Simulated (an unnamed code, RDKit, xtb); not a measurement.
**Which structure has the formula [Si2H6O2]+?**

Only the formula [Si2H6O2]+ is given (charge +1, odd number of electrons). Aim: find the structure of lowest free energy at 200 K, then its properties.

Plan: many cheap relaxations first (GFN2-xTB), then density-functional screening, relaxation at B3LYP-D3(BJ)/def2-SVP, vibrations and a final energy. The numbers are computed, not measured.

5 further runs of the same task are left out: 5 set aside as unsound or not needed.

## (1) Possible bonding patterns

All bonding patterns within simple valence rules are listed by program: one Lewis structure each, at most two rings and one unusual centre or charged pair. O–O, O–halogen and N–halogen bonds and N–N–N chains are not drawn. That gives 11 candidates.

```csv
label,SMILES,spin
c099,[O][SiH2][SiH2][OH2+],doublet
c116,O[SiH2][SiH][OH2+],doublet
c179,O[SiH2][OH+][SiH2],doublet
c251,[OH2+][SiH]O[SiH3],doublet
c368,O[SiH][OH+][SiH3],doublet
c415,O[SiH][SiH2][OH2+],doublet
c436,O[Si]([OH2+])[SiH3],doublet
c461,O[Si@H]([OH2+])[SiH2],doublet
c530,[O][SiH2][OH+][SiH3],doublet
c682,[OH2+][SiH2]O[SiH2],doublet
c683,[O][Si@H]([OH2+])[SiH3],doublet
```

Candidates are built by distance geometry, with a force field where one applies, in up to four conformers (letters a to d). 8 starts with atoms placed at random are added, to find patterns that the rules miss.

## (2) Cheap relaxation of all starts

All 35 starts are relaxed the same way. One of them, c225 (atoms placed at random), in full:

File start.xyz:

```xyz
10
c225
O     -1.452630    -1.424690    -0.255240
O     -2.322020    -0.014700    -1.084950
Si    -1.859780     0.989220     0.369900
Si     0.333980    -1.107370    -0.908400
H      0.280630    -2.292920     0.409410
H      0.893360    -1.118820     0.162710
H     -2.148300    -0.253140     0.548080
H     -1.225930     0.107310     1.692540
H     -0.678980     1.102540     1.480280
H     -0.174970     0.411520    -1.474350
```

The run is started by

```console
$ xtb start.xyz --gfn 2 --opt --chrg 1 --uhf 1
```

The log of the run, shortened:

```text
* xtb version 6.7.1
[...]
          :  # basis functions                  34          :
[...]
          :  # electrons                        25          :
[...]
          :  Hamiltonian                  GFN2-xTB          :
[...]
          :  net charge                          1          :
          :  unpaired electrons                  1          :
[...]
   *** convergence criteria satisfied after 22 iterations ***
[...]
   *** GEOMETRY OPTIMIZATION CONVERGED AFTER 121 ITERATIONS ***
[...]
   *** convergence criteria satisfied after 3 iterations ***
[...]
         ::                     SUMMARY                     ::
         :::::::::::::::::::::::::::::::::::::::::::::::::::::
         :: total energy             -14.270847636705 Eh    ::
         :: gradient norm              0.000944381621 Eh/a0 ::
         :: HOMO-LUMO gap              5.391859761181 eV    ::
         ::.................................................::
         :: SCC energy               -14.396966918416 Eh    ::
         :: -> isotropic ES            0.126943272660 Eh    ::
         :: -> anisotropic ES         -0.001298301606 Eh    ::
         :: -> anisotropic XC         -0.008954549707 Eh    ::
         :: -> dispersion             -0.003963516988 Eh    ::
         :: repulsion energy           0.126119281711 Eh    ::
         :: add. restraining           0.000000000000 Eh    ::
         :: total charge               1.000000000000 e     ::
         :::::::::::::::::::::::::::::::::::::::::::::::::::::
[...]
        13        1.2415           -0.5885069             -16.0141 (HOMO)
        14                         -0.3903597             -10.6222 (LUMO)
[...]
          | TOTAL ENERGY              -14.270847636705 Eh   |
          | GRADIENT NORM               0.000944381621 Eh/α |
          | HOMO-LUMO GAP               5.391859761181 eV   |
           -------------------------------------------------
[...]
```

## (3) The minima found

35 of the 35 relaxations converged; 10 ended on a minimum already found. 25 distinct structures remain, the lowest 22 here:

```csv
label,start,SMILES after,spin,energy (kcal/mol),note
c834,random,O[SiH2][OH+][SiH2],doublet,0.0,
c179b,drawn,O[SiH2][OH+][SiH2],doublet,0.1,
c179a,drawn,O[SiH2][OH+][SiH2],doublet,0.6,
c179c,drawn,O[SiH2][OH+][SiH2],doublet,0.7,
c682a,drawn,[OH2+][SiH2]O[SiH2],doublet,4.0,
c745,random,[OH2+][SiH2]O[SiH2],doublet,4.0,
c450,random,O[SiH][OH+][SiH3],doublet,4.4,
c368b,drawn,O[SiH][OH+][SiH3],doublet,4.4,
c368c,drawn,O[SiH][OH+][SiH3],doublet,4.5,
c251b,drawn,[OH2+][SiH]O[SiH3],doublet,7.7,
c099b,drawn,[OH][SiH2].[OH][SiH2] ‡,doublet,15.0,fell apart
c099a,drawn,[OH2][SiH2].[O][SiH2] ‡,doublet,17.8,H-bridged
c225,random,[H][H].[O][SiH][O][SiH3] ‡,doublet,18.6,fell apart
c530a,drawn,[O][SiH2][OH][SiH3] ‡,doublet,22.6,
c683a,drawn,[O][SiH]([OH2])[SiH3] ‡,doublet,33.4,
c370,random,[O][SiH]([OH2])[SiH3] ‡,doublet,33.4,
c415b,drawn,O[SiH][SiH2][OH2+],doublet,34.0,
c461a,drawn,O[Si@H]([OH2+])[SiH2],doublet,35.0,
c116b,drawn,O[SiH2][SiH][OH2+],doublet,35.1,
c116a,drawn,O[SiH2][SiH][OH2+],doublet,35.4,
c436a,drawn,[OH2].[OH][Si][SiH3] ‡,doublet,36.1,loosely bound
c436b,drawn,[OH2].[OH][Si][SiH3] ‡,doublet,36.2,loosely bound
```

‡ marks the bonded skeleton alone, with all bonds drawn single: no Lewis structure was assigned that passes a check against the bond lengths.

GFN2-xTB has no spin polarisation, so it can't rank spin states and is rough for open shells.

## (4) Second filter: single points

A choice of the minima (the low ones first, few conformers of a pattern, up to a cap) and the lowest that fell apart get a single point at r2SCAN-D4/def2-SVP on the tight-binding geometry, and one at HF/STO-3G for comparison. Within 30 kcal/mol but not screened, among others: c179a, c179c, c368c. The first, c834:

File input.yaml:

```yaml
basis:
  gaussian: {orbitals: def2-SVP}
crystal:
  periodic: [false, false, false]
  atoms:
    - symbol: O
      position_ang: [0.718431, 0.359301, 0.465187]
    - symbol: O
      position_ang: [-0.922294, -0.781304, -0.957514]
    - symbol: Si
      position_ang: [0.376188, -0.738048, -2.222727]
    - symbol: Si
      position_ang: [-0.783047, -0.157262, 0.685012]
    - symbol: H
      position_ang: [-0.900234, -1.349298, 1.497301]
    - symbol: H
      position_ang: [1.271459, 0.803920, 1.104362]
    - symbol: H
      position_ang: [1.368502, -1.627139, -1.653414]
    - symbol: H
      position_ang: [0.526378, 0.686121, -2.440649]
    - symbol: H
      position_ang: [-1.788245, 0.883685, 0.720565]
    - symbol: H
      position_ang: [-1.770058, -1.171786, -1.197293]
total_charge: 1
magnetization: {spin_polarized: true, initial_magnetization: 1}
hamiltonian: {xc: {name: r2SCAN}, dispersion: d4}
scf: {lower_state_search: off}
output: {orbitals: {seedname: orbitals}}
```

The run is started by

```console
$ dft run input.yaml --threads 2 --pin off --max-ram 4350MiB --events-out events.jsonl --progress --plain --runs-dir runs
```

The log of the run, shortened:

```text
Warning: RAYON_NUM_THREADS=2 ignored (pool sized by the plan → 2); use --threads N
Functional definition: r2SCAN
  name "r2SCAN"
[...]
1026 factors; their error is unknown
[...]
mean field -19928.89832930 eV, -732.3735053093 hartree, gradient 2.9e-6 eV, S^2 0.752535; 0 other end points of the search recorded, 0 dependent functions left out
reference -19928.89834171 eV, -732.3735057652 hartree; 25, 24 occupied and 69, 70 virtual orbitals, 1026 factors
Total energy: -19928.94368363 eV, -732.3751720502 hartree
Checks for a lower state left out: stability, starts, cluster_reference, orbital_swaps, neighbouring_geometries, increment
```

Wall time 1.3 s (2 threads of Intel Xeon 6975P-C (Granite Rapids), shared host).

Relative energies in kcal/mol, each column from its lowest structure that stays in one piece:

```csv
label,SMILES,spin,GFN2-xTB,HF/STO-3G,r2SCAN-D4/def2-SVP
c450,O[SiH][OH+][SiH3],doublet,4.4,0.0,0.0
c368b,O[SiH][OH+][SiH3],doublet,4.4,0.2,1.1
c834,O[SiH2][OH+][SiH2],doublet,0.0,5.3,1.9
c251b,[OH2+][SiH]O[SiH3],doublet,7.7,16.3,2.1
c179b,O[SiH2][OH+][SiH2],doublet,0.1,5.3,2.2
c745,[OH2+][SiH2]O[SiH2],doublet,4.0,27.2,3.1
c682a,[OH2+][SiH2]O[SiH2],doublet,4.0,28.3,3.4
c099a,[OH2][SiH2].[O][SiH2] ‡,doublet,17.8,64.8,35.6
c099b,[OH][SiH2].[OH][SiH2] ‡,doublet,15.0,86.5,42.7
c530a,[O][SiH2][OH][SiH3] ‡,doublet,22.6,16.8,46.9
```

‡ marks the bonded skeleton alone, with all bonds drawn single: no Lewis structure was assigned that passes a check against the bond lengths.

Measured from c450, GFN2-xTB misplaces c530a by 29 kcal/mol against r2SCAN-D4/def2-SVP, so minima dropped on its energies alone could hide the lowest isomer.

## (5) A second chance for lost patterns

Some ordinary bonding patterns rearranged or fell apart under GFN2-xTB. Their starts are relaxed at r2SCAN-D4/def2-SVP instead (label ending in r). The first, c436ar:

File input.yaml:

```yaml
crystal:
  periodic: [false, false, false]
  atoms:
    - {symbol: O, position_ang: [1.878973, -0.957501, 0.741899]}
    - {symbol: O, position_ang: [2.949786, -0.973856, -1.675593]}
    - {symbol: Si, position_ang: [1.756570, -0.247961, -0.752199]}
    - {symbol: Si, position_ang: [-0.364708, -0.816384, -1.725675]}
    - {symbol: H, position_ang: [1.251272, -0.733566, 1.446634]}
    - {symbol: H, position_ang: [3.743459, -1.047675, -1.051335]}
    - {symbol: H, position_ang: [2.632173, -1.878878, -1.946087]}
    - {symbol: H, position_ang: [-0.191984, -2.244662, -2.129624]}
    - {symbol: H, position_ang: [-0.564214, -0.008940, -2.921639]}
    - {symbol: H, position_ang: [-1.443216, -0.599252, -0.730414]}
basis:
  gaussian: {orbitals: def2-SVP}
total_charge: 1
magnetization: {spin_polarized: true, initial_magnetization: 1}
hamiltonian: {xc: {name: r2SCAN}, dispersion: d4}
relax: {f_tol: 0.01}
output: {orbitals: {seedname: orbitals}}
```

The run is started by

```console
$ dft run input.yaml --threads 2 --pin off --max-ram 4350MiB --events-out events.jsonl --progress --plain --runs-dir runs
```

The log of the run, shortened:

```text
Warning: RAYON_NUM_THREADS=2 ignored (pool sized by the plan → 2); use --threads N
[...]
Functional definition: r2SCAN
  name "r2SCAN"
[...]
1026 factors; their error is unknown
[...]
mean field -19927.51402551 eV, -732.3226330833 hartree, gradient 6.7e-5 eV, S^2 0.753881; 0 other end points of the search recorded, 0 dependent functions left out
[...]
reference -19927.51403748 eV, -732.3226335232 hartree; 25, 24 occupied and 69, 70 virtual orbitals, 1026 factors
[...]
Atom 5 at     3.465874    -1.624047    -1.009957 Å, force    -0.001092    -0.000520     0.001923 eV/Å
Atom 6 at     3.276590    -0.807217    -2.380997 Å, force    -0.003338     0.000009     0.002315 eV/Å
Atom 7 at    -0.501257    -2.398509    -1.661641 Å, force     0.000527    -0.004568     0.000239 eV/Å
Atom 8 at    -0.353023    -0.405582    -3.140345 Å, force    -0.000167     0.000494    -0.003772 eV/Å
Atom 9 at    -1.624513    -0.268077    -1.015810 Å, force    -0.003184     0.002219     0.001763 eV/Å
Dipole moment:     0.773129     0.052023    -0.086185 e Å
```

It took 1.7 min on 2 threads of Intel Xeon 6975P-C (Granite Rapids), shared host.

Energies at r2SCAN-D4/def2-SVP after that relaxation, from the lowest structure of the screen (which was not relaxed at this level):

```csv
label,SMILES,spin,energy (kcal/mol)
c436ar,O[Si]([OH2+])[SiH3],doublet,13.3
```

## (6) Refinement at B3LYP-D3(BJ)/def2-SVP

6 candidates are relaxed at B3LYP-D3(BJ)/def2-SVP (chosen among the lowest in one piece). The first, c450:

File input.yaml:

```yaml
crystal:
  periodic: [false, false, false]
  atoms:
    - {symbol: O, position_ang: [-1.137874, -1.554877, -1.355914]}
    - {symbol: O, position_ang: [-0.945374, -0.136910, 0.644690]}
    - {symbol: Si, position_ang: [0.816095, -0.578997, 0.614259]}
    - {symbol: Si, position_ang: [-2.123981, -0.534147, -0.605460]}
    - {symbol: H, position_ang: [-1.332343, -2.138375, -2.087269]}
    - {symbol: H, position_ang: [0.759424, -2.020875, 0.763950]}
    - {symbol: H, position_ang: [-2.351855, 0.740945, -1.258860]}
    - {symbol: H, position_ang: [1.202595, 0.194853, 1.785924]}
    - {symbol: H, position_ang: [1.219366, -0.043461, -0.673263]}
    - {symbol: H, position_ang: [-1.273892, 0.341554, 1.416123]}
basis:
  gaussian: {orbitals: def2-SVP}
total_charge: 1
magnetization: {spin_polarized: true, initial_magnetization: 1}
hamiltonian: {xc: {name: B3LYP}, dispersion: d3bj}
relax: {f_tol: 0.003}
```

The run is started by

```console
$ dft run input.yaml --threads 2 --pin off --max-ram 4350MiB --events-out events.jsonl --progress --plain --runs-dir runs
```

The log of the run, shortened:

```text
Warning: RAYON_NUM_THREADS=2 ignored (pool sized by the plan → 2); use --threads N
[...]
Functional definition: B3LYP
  name "B3LYP"
[...]
950 factors; integrals over basis functions are off by at most 6.7e-4 eV
[...]
mean field -19933.62082774 eV, -732.5470539261 hartree, gradient 1.7e-5 eV, S^2 0.751839; 0 other end points of the search recorded, 0 dependent functions left out
[...]
Atom 5 at     0.748602    -2.074357     0.786088 Å, force    -0.000109    -0.000102    -0.000554 eV/Å
Atom 6 at    -2.686452     0.669637    -1.144363 Å, force     0.000555    -0.000242     0.000425 eV/Å
Atom 7 at     1.244138     0.101281     1.877663 Å, force     0.000365     0.000414     0.000456 eV/Å
Atom 8 at     1.410450    -0.098741    -0.594433 Å, force    -0.000390     0.000406    -0.000536 eV/Å
Atom 9 at    -1.194201     0.590052     1.266428 Å, force     0.001213     0.000066     0.000124 eV/Å
Dipole moment:    -0.239453     0.077829     0.173471 e Å
```

Run time: 23 s. Hardware: 2 threads of Intel Xeon 6975P-C (Granite Rapids), shared host.

Energy change by step (eV): 0.0000, -0.1040, -0.1269, -0.1302, -0.1329, -0.1355, -0.1369, -0.1378, -0.1382, -0.1386, -0.1386, -0.1386.

After the run. Bond lengths: O2–Si3 1.833 Å, O1–Si4 1.642 Å, O2–Si4 1.821 Å, O1–H5 0.968 Å, Si3–H6 1.473 Å, Si4–H7 1.499 Å, Si3–H8 1.477 Å, Si3–H9 1.473 Å, O2–H10 0.975 Å. Some angles: Si3–O2–Si4 126.2°, O1–Si4–O2 93.0°, O2–Si3–H6 104.3°, O2–Si3–H8 99.2°, O2–Si3–H9 105.1°, Si3–O2–H10 115.7°, Si4–O2–H10 118.0°, O1–Si4–H7 115.7°, O2–Si4–H7 101.8°, Si4–O1–H5 125.9°.

## (7) After refinement

```csv
label,spin,r2SCAN-D4/def2-SVP (kcal/mol),"B3LYP-D3(BJ)/def2-SVP, relaxed (kcal/mol)",time
c450,doublet,0.0,0.0,23 s
c251b,doublet,2.1,0.8,45 s
c745,doublet,3.1,0.8,1.7 min
c368b,doublet,1.1,1.0,41 s
c834,doublet,1.9,1.4,49 s
c179b,doublet,2.2,1.4,73 s
```

c450: Bond lengths: O2–Si3 1.833 Å, O1–Si4 1.642 Å, O2–Si4 1.821 Å, O1–H5 0.968 Å, Si3–H6 1.473 Å, Si4–H7 1.499 Å, Si3–H8 1.477 Å, Si3–H9 1.473 Å, O2–H10 0.975 Å. Some angles: Si3–O2–Si4 126.2°, O1–Si4–O2 93.0°, O2–Si3–H6 104.3°, O2–Si3–H8 99.2°, O2–Si3–H9 105.1°, Si3–O2–H10 115.7°, Si4–O2–H10 118.0°, O1–Si4–H7 115.7°, O2–Si4–H7 101.8°, Si4–O1–H5 125.9°.

c251b: Bond lengths: O1–Si3 1.907 Å, O2–Si3 1.604 Å, O2–Si4 1.725 Å, O1–H5 0.977 Å, O1–H6 0.976 Å, Si3–H7 1.499 Å, Si4–H8 1.480 Å, Si4–H9 1.480 Å, Si4–H10 1.481 Å. Some angles: O1–Si3–O2 96.6°, Si3–O2–Si4 159.8°, O1–Si3–H7 98.9°, O2–Si3–H7 115.6°, Si3–O1–H5 120.4°, Si3–O1–H6 126.9°, O2–Si4–H8 105.0°, O2–Si4–H9 106.2°, O2–Si4–H10 106.6°, H5–O1–H6 111.0°.

c745: Bond lengths: O1–Si3 1.882 Å, O2–Si3 1.596 Å, O2–Si4 1.715 Å, O1–H5 0.976 Å, Si3–H6 1.471 Å, Si4–H7 1.489 Å, Si4–H8 1.489 Å, O1–H9 0.976 Å, Si3–H10 1.471 Å. Some angles: O1–Si3–O2 105.2°, Si3–O2–Si4 176.8°, O1–Si3–H6 97.2°, O1–Si3–H10 97.3°, O2–Si3–H6 116.0°, O2–Si3–H10 116.0°, Si3–O1–H5 123.5°, Si3–O1–H9 123.5°, O2–Si4–H7 106.4°, O2–Si4–H8 106.4°.

c368b: Bond lengths: O1–Si3 1.638 Å, O2–Si3 1.832 Å, O2–Si4 1.811 Å, O1–H5 0.968 Å, Si3–H6 1.498 Å, O2–H7 0.979 Å, Si4–H8 1.476 Å, Si4–H9 1.476 Å, Si4–H10 1.476 Å. Some angles: O1–Si3–O2 94.2°, Si3–O2–Si4 131.6°, O1–Si3–H6 116.0°, O2–Si3–H6 100.5°, Si3–O1–H5 126.0°, Si3–O2–H7 110.4°, Si4–O2–H7 117.9°, O2–Si4–H8 103.9°, O2–Si4–H9 104.6°, O2–Si4–H10 100.0°.

## (8) Are they minima? Harmonic frequencies

The lowest few in one piece go on as finalists (c834, c179b drop out). Harmonic vibrations at B3LYP-D3(BJ)/def2-SVP test each finalist and give the zero-point energy and the thermal terms. The first, c450:

File input.yaml:

```yaml
basis:
  gaussian: {orbitals: def2-SVP}
crystal:
  periodic: [false, false, false]
  atoms:
    - {symbol: O, position_ang: [-1.095448, -1.430882, -1.510352]}
    - {symbol: O, position_ang: [-0.934375, -0.075408, 0.602514]}
    - {symbol: Si, position_ang: [0.818221, -0.608797, 0.654069]}
    - {symbol: Si, position_ang: [-2.194571, -0.632255, -0.588292]}
    - {symbol: H, position_ang: [-1.284202, -2.170821, -2.105141]}
    - {symbol: H, position_ang: [0.748602, -2.074357, 0.786088]}
    - {symbol: H, position_ang: [-2.686452, 0.669637, -1.144363]}
    - {symbol: H, position_ang: [1.244138, 0.101281, 1.877663]}
    - {symbol: H, position_ang: [1.410450, -0.098741, -0.594433]}
    - {symbol: H, position_ang: [-1.194201, 0.590052, 1.266428]}
scf: {lower_state_search: off}
hamiltonian: {xc: {name: B3LYP}, dispersion: d3bj}
total_charge: 1
magnetization: {spin_polarized: true, initial_magnetization: 1}
phonons: {}
```

The run is started by

```console
$ dft run input.yaml --threads 2 --pin off --max-ram 4350MiB --events-out events.jsonl --progress --plain --runs-dir runs
```

The log of the run, shortened:

```text
Warning: RAYON_NUM_THREADS=2 ignored (pool sized by the plan → 2); use --threads N
Functional definition: B3LYP
  name "B3LYP"
[...]
953 factors; integrals over basis functions are off by at most 6.4e-4 eV
[...]
mean field -19933.76877298 eV, -732.5524908131 hartree, gradient 8.4e-6 eV, S^2 0.752229; 0 other end points of the search recorded, 0 dependent functions left out
[...]
Atom 9 at    -1.194201     0.590052     1.266428 Å, force     0.001202     0.000090     0.000133 eV/Å
Dipole moment:    -0.239452     0.077829     0.173471 e Å
Vibrations: 79.29 137.49 163.35 213.85 333.30 352.01 510.54 604.04 661.28 670.77 706.16 725.78 761.89 924.35 940.23 943.40 951.79 1150.54 2138.13 2298.81 2333.75 2348.75 3734.39 3846.62 cm⁻¹, zero-point energy 1.706674 eV
Checks for a lower state left out: stability, starts, cluster_reference, orbital_swaps, neighbouring_geometries, increment
```

Wall time 79 s (2 threads of Intel Xeon 6975P-C (Granite Rapids), shared host).

## (9) Thermal terms of the finalists

At 200 K and 1 atm, ideal gas, rigid rotor and harmonic oscillator:

```csv
label,SMILES,spin,point group,lowest mode (cm⁻¹),zero-point (kcal/mol),G − E (kcal/mol)
c450,O[SiH][OH+][SiH3],doublet,C1,79,39.4,27.0
c251b,[OH2+][SiH]O[SiH3],doublet,C1,33,39.1,25.8
c745,[OH2+][SiH2]O[SiH2],doublet,Cs,32,39.5,26.4
c368b,O[SiH][OH+][SiH3],doublet,C1,54,39.2,26.4
```

Chiral structures get −RT ln 2 for their mirror image.

## (10) The final energy

Each finalist gets a single point at CCSD(T)/def2-SVP + MP2/def2-TZVPP - MP2/def2-SVP.

c450, CCSD(T)/def2-SVP:

input.yaml: that of step 8 with these lines changed.

```diff
@@ -1,3 +1 @@
-basis:
-  gaussian: {orbitals: def2-SVP}
 crystal:
@@ -15,6 +13,7 @@
     - {symbol: H, position_ang: [-1.194201, 0.590052, 1.266428]}
-scf: {lower_state_search: off}
-hamiltonian: {xc: {name: B3LYP}, dispersion: d3bj}
+basis:
+  gaussian: {orbitals: def2-SVP}
+magnetization: {spin_polarized: true, initial_magnetization: 1}
 total_charge: 1
-magnetization: {spin_polarized: true, initial_magnetization: 1}
-phonons: {}
+scf: {omitted_lower_state_checks: [cluster_reference]}
+correlation: {method: ccsd_t, frozen_orbitals: {O: 1, H: 0, Si: 5}}
```

The run is started by

```console
$ dft run input.yaml --threads 2 --pin off --max-ram 4350MiB --events-out events.jsonl --progress --plain --runs-dir runs
```

The log of the run, shortened:

```text
Warning: RAYON_NUM_THREADS=2 ignored (pool sized by the plan → 2); use --threads N
Functional definition: HF
  name "HF"
[...]
898 factors; integrals over basis functions are off by at most 1.1e-3 eV
[...]
mean field -19880.52216348 eV, -730.5957140058 hartree, gradient 2.2e-6 eV, S^2 0.755322; 0 other end points of the search recorded, 0 dependent functions left out
12 core orbitals not correlated: weight in the atoms' cores, before any rotation towards them, 1.000 or more for the frozen orbitals, at most 0.000 for the correlated occupied ones
reference -19880.52216348 eV, -730.5957140058 hartree; 13, 12 occupied and 69, 70 virtual orbitals, 898 factors
second order -14.93553384 eV of doubles, -0.00000000 eV of singles
cycle   1  -15.55204040 eV  change   -6.2e-1 eV  update   9.6e-2
[...]
cycle  10  -16.11798088 eV  change    2.7e-5 eV  update   3.1e-5
perturbative correction -0.34321147 eV, -0.0126127890 hartree
Total energy: -19896.98335583 eV, -731.2006516670 hartree
Checks for a lower state left out: cluster_reference
```

It took 9.9 s on 2 threads of Intel Xeon 6975P-C (Granite Rapids), shared host; peak memory 0.65 GiB.

## (11) c450 at MP2/def2-TZVPP

input.yaml: that of step 10 with these lines changed.

```diff
@@ -14,6 +14,10 @@
 basis:
-  gaussian: {orbitals: def2-SVP}
-magnetization: {spin_polarized: true, initial_magnetization: 1}
+  gaussian:
+    orbitals: def2-TZVPP
 total_charge: 1
-scf: {omitted_lower_state_checks: [cluster_reference]}
-correlation: {method: ccsd_t, frozen_orbitals: {O: 1, H: 0, Si: 5}}
+magnetization:
+  spin_polarized: true
+  initial_magnetization: 1
+correlation:
+  method: mp2
+  frozen_orbitals: {O: 1, H: 0, Si: 5}
```

The run is started by

```console
$ dft run input.yaml --threads 2 --pin off --max-ram 4350MiB --events-out events.jsonl --progress --plain --runs-dir runs
```

The log of the run, shortened:

```text
Warning: RAYON_NUM_THREADS=2 ignored (pool sized by the plan → 2); use --threads N
Functional definition: HF
  name "HF"
[...]
1346 factors; integrals over basis functions are off by at most 9.8e-4 eV
[...]
mean field -19891.56134582 eV, -731.0013964744 hartree, gradient 5.2e-6 eV, S^2 0.756273; 0 other end points of the search recorded, 0 dependent functions left out
12 core orbitals not correlated: weight in the atoms' cores, before any rotation towards them, 1.000 or more for the frozen orbitals, at most 0.000 for the correlated occupied ones
reference -19891.56134582 eV, -731.0013964744 hartree; 13, 12 occupied and 205, 206 virtual orbitals, 1346 factors
second order -18.96719127 eV of doubles, -0.00000000 eV of singles
Total energy: -19910.52853709 eV, -731.6984278970 hartree
```

It took 4.2 s on 2 threads of Intel Xeon 6975P-C (Granite Rapids), shared host.

(Part 1 of 2 ends here.)
